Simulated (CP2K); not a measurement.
# CH3F3Zr (ZrMeF3): PM6, part 2 of 2

CP2K 2026.2. Earlier steps stand in the parts before.

## 3. The distorted shape, same level

Input file molecule.xyz:

```xyz
8

Zr     0.009961     0.009908    -1.061390
C     -0.016524     0.018885     1.157311
H     -1.062671     0.071796     1.478216
H      0.537319     0.842647     1.496716
H      0.439575    -0.940784     1.516209
F      1.809249     0.019222    -1.514807
F     -0.881522     1.590207    -1.510624
F     -0.897655    -1.554904    -1.504139
```

Input file mol.inp:

```
&FORCE_EVAL
    METHOD QS
    &DFT
        CHARGE 0
        MULTIPLICITY 1
        ! Quickstep
        &QS
            METHOD PM6
            EPS_DEFAULT 1.0E-10
            &SE
                &COULOMB
                    CUTOFF [angstrom] 50
                    RC_RANGE [angstrom] 0
                &END COULOMB
                &EXCHANGE
                    CUTOFF [angstrom] 50
                    RC_RANGE [angstrom] 0
                &END EXCHANGE
            &END SE
        &END QS
        &POISSON
            PERIODIC NONE
            POISSON_SOLVER ANALYTIC
        &END POISSON
        &SCF
            SCF_GUESS ATOMIC
            EPS_SCF 1.0E-07
            MAX_SCF 150
            ADDED_MOS 4
            &DIAGONALIZATION
                ALGORITHM STANDARD
            &END DIAGONALIZATION
            &MIXING
                METHOD DIRECT_P_MIXING
                ALPHA 0.4
            &END MIXING
            &SMEAR ON
                METHOD FERMI_DIRAC
                ELECTRONIC_TEMPERATURE [K] 300
            &END SMEAR
        &END SCF
        &PRINT
            &MOMENTS
                PERIODIC F
                REFERENCE COM
                MAX_MOMENT 1
            &END MOMENTS
            &MO ON
                ENERGIES T
                OCCUPATION_NUMBERS T
                NDIGITS 6
                &EACH
                    QS_SCF 0
                &END EACH
                ADD_LAST NUMERIC
            &END MO
            &HIRSHFELD OFF
            &END HIRSHFELD
        &END PRINT
    &END DFT
    &SUBSYS
        ! vacuum box
        &CELL
            ABC [angstrom] 18.9 19.1 19
            PERIODIC NONE
        &END CELL
        &TOPOLOGY
            COORD_FILE_NAME molecule.xyz
            COORD_FILE_FORMAT XYZ
            &CENTER_COORDINATES
            &END CENTER_COORDINATES
        &END TOPOLOGY
    &END SUBSYS
    ! extra output
    &PRINT
        &FORCES ON
        &END FORCES
    &END PRINT
&END FORCE_EVAL

&GLOBAL
    PROJECT_NAME mol
    RUN_TYPE ENERGY_FORCE
    PRINT_LEVEL MEDIUM
&END GLOBAL
```

Launch:

```bash
OMP_NUM_THREADS=1 cp2k.psmp -i mol.inp > mol.out 2>&1
```

The log of the run:

```text
CP2K| version string:                                       CP2K version 2026.2
 CP2K| Input file name                                                   mol.inp

 GLOBAL| Basis set file name                                           BASIS_SET
 GLOBAL| Potential file name                                           POTENTIAL
 GLOBAL| Coordinate file name                                       molecule.xyz
 GLOBAL| Method name                                                        CP2K
 GLOBAL| Project name                                                        mol
 GLOBAL| Run type                                                   ENERGY_FORCE
 GLOBAL| FFT library                                                       FFTW3
 GLOBAL| Diagonalization library                                       ScaLAPACK
 GLOBAL| Global print level                                               MEDIUM
 GLOBAL| Total number of message passing processes                             1
 GLOBAL| Number of threads for this process                                    1
 GLOBAL| CPU model name           Intel(R) Xeon(R) Platinum 8259CL CPU @ 2.50GHz

 CELL| Volume [angstrom^3]:                                          6858.810000
 CELL| Vector a [angstrom]:      18.900     0.000     0.000   |a| =    18.900000
 CELL| Vector b [angstrom]:       0.000    19.100     0.000   |b| =    19.100000
 CELL| Vector c [angstrom]:       0.000     0.000    19.000   |c| =    19.000000
 CELL| Angle (b,c), alpha [degree]:                                    90.000000
 CELL| Angle (a,c), beta  [degree]:                                    90.000000
 CELL| Angle (a,b), gamma [degree]:                                    90.000000
 CELL| Numerically orthorhombic:                                             YES
 CELL| Periodicity                                                          NONE

 GENERATE|  Preliminary Number of Bonds generated:                             0
 GENERATE|  Achieved consistency in connectivity generation.

                                   2008 - 2015

 SEMIEMPIRICAL|                             Coulomb Integral cutoff/taper values
 SEMIEMPIRICAL| Cutoff [a.u.]                                             94.486
 SEMIEMPIRICAL| Taper  [a.u.]                                             94.486
 SEMIEMPIRICAL| Range  [a.u.]                                              0.000

 SEMIEMPIRICAL|                            Exchange Integral cutoff/taper values
 SEMIEMPIRICAL| Cutoff [a.u.]                                             94.486
 SEMIEMPIRICAL| Taper  [a.u.]                                             94.486
 SEMIEMPIRICAL| Range  [a.u.]                                              0.000

 ATOMIC KIND INFORMATION

  1. Atomic kind: Zr                                    Number of atoms:       1

     Orbital Basis Set                                          Zirconium_STO-6G

       Number of orbital shell sets:                                           3
       Number of orbital shells:                                               3
       Number of primitive Cartesian functions:                               18
       Number of Cartesian basis functions:                                   10
       Number of spherical basis functions:                                    9
       Norm type:                                                              2

     AE Potential information for                                      Zirconium
       Gaussian exponent of the core charge distribution:               0.951249
       Electronic configuration (s p d ...):                       2   0   2   0

  2. Atomic kind: C                                     Number of atoms:       1

     Orbital Basis Set                                             Carbon_STO-6G

       Number of orbital shell sets:                                           2
       Number of orbital shells:                                               2
       Number of primitive Cartesian functions:                               12
       Number of Cartesian basis functions:                                    4
       Number of spherical basis functions:                                    4
       Norm type:                                                              2

     AE Potential information for                                         Carbon
       Gaussian exponent of the core charge distribution:               3.373250
       Electronic configuration (s p d ...):                       2   2   0   0

  3. Atomic kind: H                                     Number of atoms:       3

     Orbital Basis Set                                           Hydrogen_STO-6G

       Number of orbital shell sets:                                           1
       Number of orbital shells:                                               1
       Number of primitive Cartesian functions:                                6
       Number of Cartesian basis functions:                                    1
       Number of spherical basis functions:                                    1
       Norm type:                                                              2

     AE Potential information for                                       Hydrogen
       Gaussian exponent of the core charge distribution:              12.500000
       Electronic configuration (s p d ...):                       1   0   0   0

  4. Atomic kind: F                                     Number of atoms:       3

     Orbital Basis Set                                           Fluorine_STO-6G

       Number of orbital shell sets:                                           2
       Number of orbital shells:                                               2
       Number of primitive Cartesian functions:                               12
       Number of Cartesian basis functions:                                    4
       Number of spherical basis functions:                                    4
       Norm type:                                                              2

     AE Potential information for                                       Fluorine
       Gaussian exponent of the core charge distribution:               3.858025
       Electronic configuration (s p d ...):                       2   5   0   0

 MOLECULE KIND INFORMATION

 All atoms are their own molecule, skipping detailed information

 TOTAL NUMBERS AND MAXIMUM NUMBERS

  Total number of            - Atomic kinds:                                   4
                             - Atoms:                                          8
                             - Shell sets:                                    14
                             - Shells:                                        14
                             - Primitive Cartesian functions:                 84
                             - Cartesian basis functions:                     29
                             - Spherical basis functions:                     28

  Maximum angular momentum of the orbital basis functions:                     2

 MODULE QUICKSTEP: ATOMIC COORDINATES IN ANGSTROM

   Atom Kind Element         X             Y             Z       Z(eff)     Mass
      1    1 Zr   40      9.086672      9.542257      8.437909   4.0000  91.2240
      2    2 C     6      9.060187      9.551234     10.656610   4.0000  12.0107
      3    3 H     1      8.014040      9.604145     10.977515   1.0000   1.0079
[... 4 lines of this table left out ...]
      8    4 F     9      8.179056      7.977444      7.995160   7.0000  18.9984

 SCF PARAMETERS         Density guess:                                    ATOMIC
                        --------------------------------------------------------
                        max_scf:                                             150
                        max_scf_history:                                       0
                        max_diis:                                              4
                        --------------------------------------------------------
                        eps_scf:                                        1.00E-07
                        eps_scf_history:                                0.00E+00
                        eps_diis:                                       1.00E-01
                        eps_eigval:                                     1.00E-05
                        --------------------------------------------------------
                        level_shift [a.u.]:                             0.000000
                        added MOs                                         4    0
                        --------------------------------------------------------
                        Mixing method:                           DIRECT_P_MIXING
                        --------------------------------------------------------
                        Smear method:                                FERMI_DIRAC
                        Electronic temperature [K]:                        300.0
                        Electronic temperature [a.u.]:                  9.50E-04
                        Accuracy threshold:                             1.00E-10
                        --------------------------------------------------------
                        No outer SCF

 PW_GRID| Information for grid number                                          1
 PW_GRID| Cutoff [a.u.]                                                      1.0
 PW_GRID| spherical cutoff:                                                   NO
 PW_GRID|   Bounds   1             -9       8                Points:          18
 PW_GRID|   Bounds   2             -9       8                Points:          18
 PW_GRID|   Bounds   3             -9       8                Points:          18
 PW_GRID| Volume element (a.u.^3)   7.936         Volume (a.u.^3)     46285.5447
 PW_GRID| Grid span                                                    FULLSPACE

 POISSON| Solver                                                        ANALYTIC
 POISSON| Periodicity                                                       NONE

 Extrapolation method: initial_guess

 Number of electrons:                                                         32
 Number of occupied orbitals:                                                 16
 Number of molecular orbitals:                                                20

 Number of orbital functions:                                                 28
 Number of independent orbital functions:                                     28

 SCF WAVEFUNCTION OPTIMIZATION

  Step     Update method      Time    Convergence         Total energy    Change
  ------------------------------------------------------------------------------
     1 P_Mix/Diag. 0.40E+00    0.0     1.73875505       -54.9741863907 -5.50E+01
     2 P_Mix/Diag. 0.40E+00    0.0     1.09851983       -56.8209356405 -1.85E+00
     3 P_Mix/Diag. 0.40E+00    0.0     0.66131772       -58.0987517888 -1.28E+00
     4 P_Mix/Diag. 0.40E+00    0.0     0.39260220       -58.9344023518 -8.36E-01
     5 P_Mix/Diag. 0.40E+00    0.0     0.23025186       -59.4643306850 -5.30E-01
     6 P_Mix/Diag. 0.40E+00    0.0     0.13296717       -59.7944110498 -3.30E-01
     7 P_Mix/Diag. 0.40E+00    0.0     0.07506886       -59.9977785368 -2.03E-01
     8 DIIS/Diag.  0.39E-02    0.0     0.04497713       -60.1222232648 -1.24E-01
     9 DIIS/Diag.  0.72E-03    0.0     0.00480795       -60.3149195947 -1.93E-01
    10 DIIS/Diag.  0.16E-02    0.0     0.00807493       -60.3148998239  1.98E-05
    11 DIIS/Diag.  0.31E-03    0.0     0.00198710       -60.3149239499 -2.41E-05
    12 DIIS/Diag.  0.47E-03    0.0     0.00146953       -60.3149203140  3.64E-06
    13 DIIS/Diag.  0.58E-04    0.0     0.00024186       -60.3149259693 -5.66E-06
    14 DIIS/Diag.  0.11E-04    0.0     0.00005596       -60.3149259932 -2.39E-08
    15 DIIS/Diag.  0.40E-05    0.0     0.00001536       -60.3149259948 -1.55E-09
    16 DIIS/Diag.  0.17E-05    0.0     0.00001057       -60.3149259949 -1.21E-10
    17 DIIS/Diag.  0.23E-06    0.0     0.00000044       -60.3149259949 -2.72E-11
    18 DIIS/Diag.  0.11E-06    0.0     0.00000054       -60.3149259949 -4.69E-13
    19 DIIS/Diag.  0.63E-07    0.0     0.00000013       -60.3149259949 -1.85E-13
    20 DIIS/Diag.  0.61E-07    0.0     0.00000030       -60.3149259949  7.11E-15
    21 DIIS/Diag.  0.65E-07    0.0     0.00000013       -60.3149259949  7.11E-15
    22 DIIS/Diag.  0.42E-07    0.0     0.00000008       -60.3149259949 -4.26E-14

  *** SCF run converged in    22 steps ***

  Core-core repulsion energy [eV]:                           1989.15344057545553
  Core Hamiltonian energy [eV]:                             -2808.04227944288323
  Two-electron integral energy [eV]:                        -1644.72752931941204
  Electronic energy [eV]:                                   -3630.40604410258902
  Electronic entropic energy:                                  -0.00000000000000
  Fermi energy:                                                -0.01680089154355

  Total energy [eV]:                                        -1641.25260352713349

  Atomic reference energy [eV]:                              1628.93515458662546
  Heat of formation [kcal/mol]:                              -284.04714296456126

 MO| EIGENVALUES AND OCCUPATION NUMBERS
 MO|
 MO|  Index      Eigenvalue [a.u.]        Eigenvalue [eV]             Occupation
 MO|      1              -1.442270             -39.246165               2.000000
 MO|      2              -1.439024             -39.157822               2.000000
 MO|      3              -1.405685             -38.250626               2.000000
[... 16 lines of this table left out ...]
 MO|     20               0.093136               2.534365               0.000000
 MO| Sum:                                                              32.000000
 MO| E(Fermi):           -0.016801 a.u.         -0.457176 eV
 MO| Band gap:            0.350947 a.u.          9.549744 eV

 POPULATION ANALYSIS

  # Atom   Element   Kind        Atomic population                    Net charge
       1      Zr        1                 2.353502                      1.646498
       2      C         2                 4.830067                     -0.830067
       3      H         3                 0.835536                      0.164464
[... 4 lines of this table left out ...]
       8      F         4                 7.436073                     -0.436073
 # Total charge                          32.000000                      0.000000

 SE_DIPOLE| Dipole type                                             non-periodic
 SE_DIPOLE| Moment [a.u.]          -0.01782181       0.06714714       0.32421149
 SE_DIPOLE| Moment [Debye]         -0.04529852       0.17067099       0.82406332
 SE_DIPOLE| Derivative [a.u.]       0.00000000       0.00000000       0.00000000

 ENERGY| Total FORCE_EVAL ( QS ) energy [hartree]            -60.314925994904527

 FORCES| Atomic forces [hartree/bohr]
 FORCES|   Atom     x               y               z               |f|
 FORCES|      1 -5.31754975E-03  2.63867236E-03  2.02702098E-02   2.11215609E-02
 FORCES|      2 -6.18025122E-03 -2.71043619E-02  1.31313550E-02   3.07453154E-02
 FORCES|      3  1.00227180E-03  1.92041181E-04  2.73129943E-03   2.91572035E-03
[... 5 lines of this table left out ...]
 FORCES| Sum    -3.60822483E-16  0.00000000E+00  3.88578059E-16
 FORCES| Total atomic force                                       5.30269528E-16

 MEMORY| Estimated peak process memory [MiB]                                 188

 -------------------------------------------------------------------------------
 ----                             MULTIGRID INFO                            ----
 -------------------------------------------------------------------------------
 total grid count     :          2352              cutoff [a.u.]            1.00

 -------------------------------------------------------------------------------
 -                                                                             -
 -                                T I M I N G                                  -
 -                                                                             -
 -------------------------------------------------------------------------------
 SUBROUTINE                       CALLS  ASD         SELF TIME        TOTAL TIME
                                MAXIMUM       AVERAGE  MAXIMUM  AVERAGE  MAXIMUM
 CP2K                                 1  1.0    0.007    0.007    0.118    0.118
 qs_forces                            1  2.0    0.000    0.000    0.097    0.097
 qs_energies                          1  3.0    0.000    0.000    0.092    0.092
 scf_env_do_scf                       1  4.0    0.000    0.000    0.088    0.088
 scf_env_do_scf_inner_loop           22  5.0    0.002    0.002    0.088    0.088
 qs_scf_new_mos                      22  6.0    0.000    0.000    0.065    0.065
 calculate_dm_sparse                 22  7.0    0.000    0.000    0.035    0.035
 cp_dbcsr_plus_fm_fm_t               22  8.0    0.000    0.000    0.035    0.035
 dbcsr_multiply_generic              22  9.0    0.001    0.001    0.025    0.025
 rebuild_ks_matrix                   23  6.9    0.000    0.000    0.019    0.019
 build_se_fock_matrix                23  7.9    0.000    0.000    0.019    0.019
 qs_ks_update_qs_env                 22  6.0    0.000    0.000    0.017    0.017
 make_m2s                            44 10.0    0.001    0.001    0.014    0.014
 build_fock_matrix_coulomb           23  8.9    0.004    0.004    0.013    0.013
 eigensolver_simple                  22  7.0    0.001    0.001    0.012    0.012
 -------------------------------------------------------------------------------

 -------------------------------------------------------------------------------
```

Run time: 1.3 s. Hardware: 1 thread of Intel Xeon Platinum 8259CL at 2.50GHz (Skylake/Cascade Lake), shared host; peak memory 0.19 GiB.

## 4. Results

This closing draws on all 2 parts.

Level: PM6.

| quantity | value |
| --- | --- |
| first shape: total energy | -60.31390 Eh |
| first shape: dipole moment | 0.75 D |
| first shape: HOMO energy | -9.25 eV |
| first shape: LUMO energy | 0.46 eV |
| first shape: HOMO–LUMO gap | 9.71 eV |
| first shape: heat of formation at this unrelaxed shape | -283.4 kcal/mol |
| first shape: largest force on an atom | 2.386 eV/Å |
| distorted shape: total energy | -60.31493 Eh |
| distorted shape: dipole moment | 0.84 D |
| distorted shape: HOMO energy | -9.13 eV |
| distorted shape: LUMO energy | 0.42 eV |
| distorted shape: HOMO–LUMO gap | 9.55 eV |
| distorted shape: heat of formation at this unrelaxed shape | -284.0 kcal/mol |
| distorted shape: largest force on an atom | 2.379 eV/Å |
| energy change with the atoms displaced | -0.028 eV |

In words: With the atoms displaced the energy falls by 0.03 eV (2.7 kJ/mol). The first shape isn't relaxed at this level, so the change isn't measured from a minimum. The largest force (first shape) is 2.39 eV/Å: the shape isn't a stationary point for this species at this level.
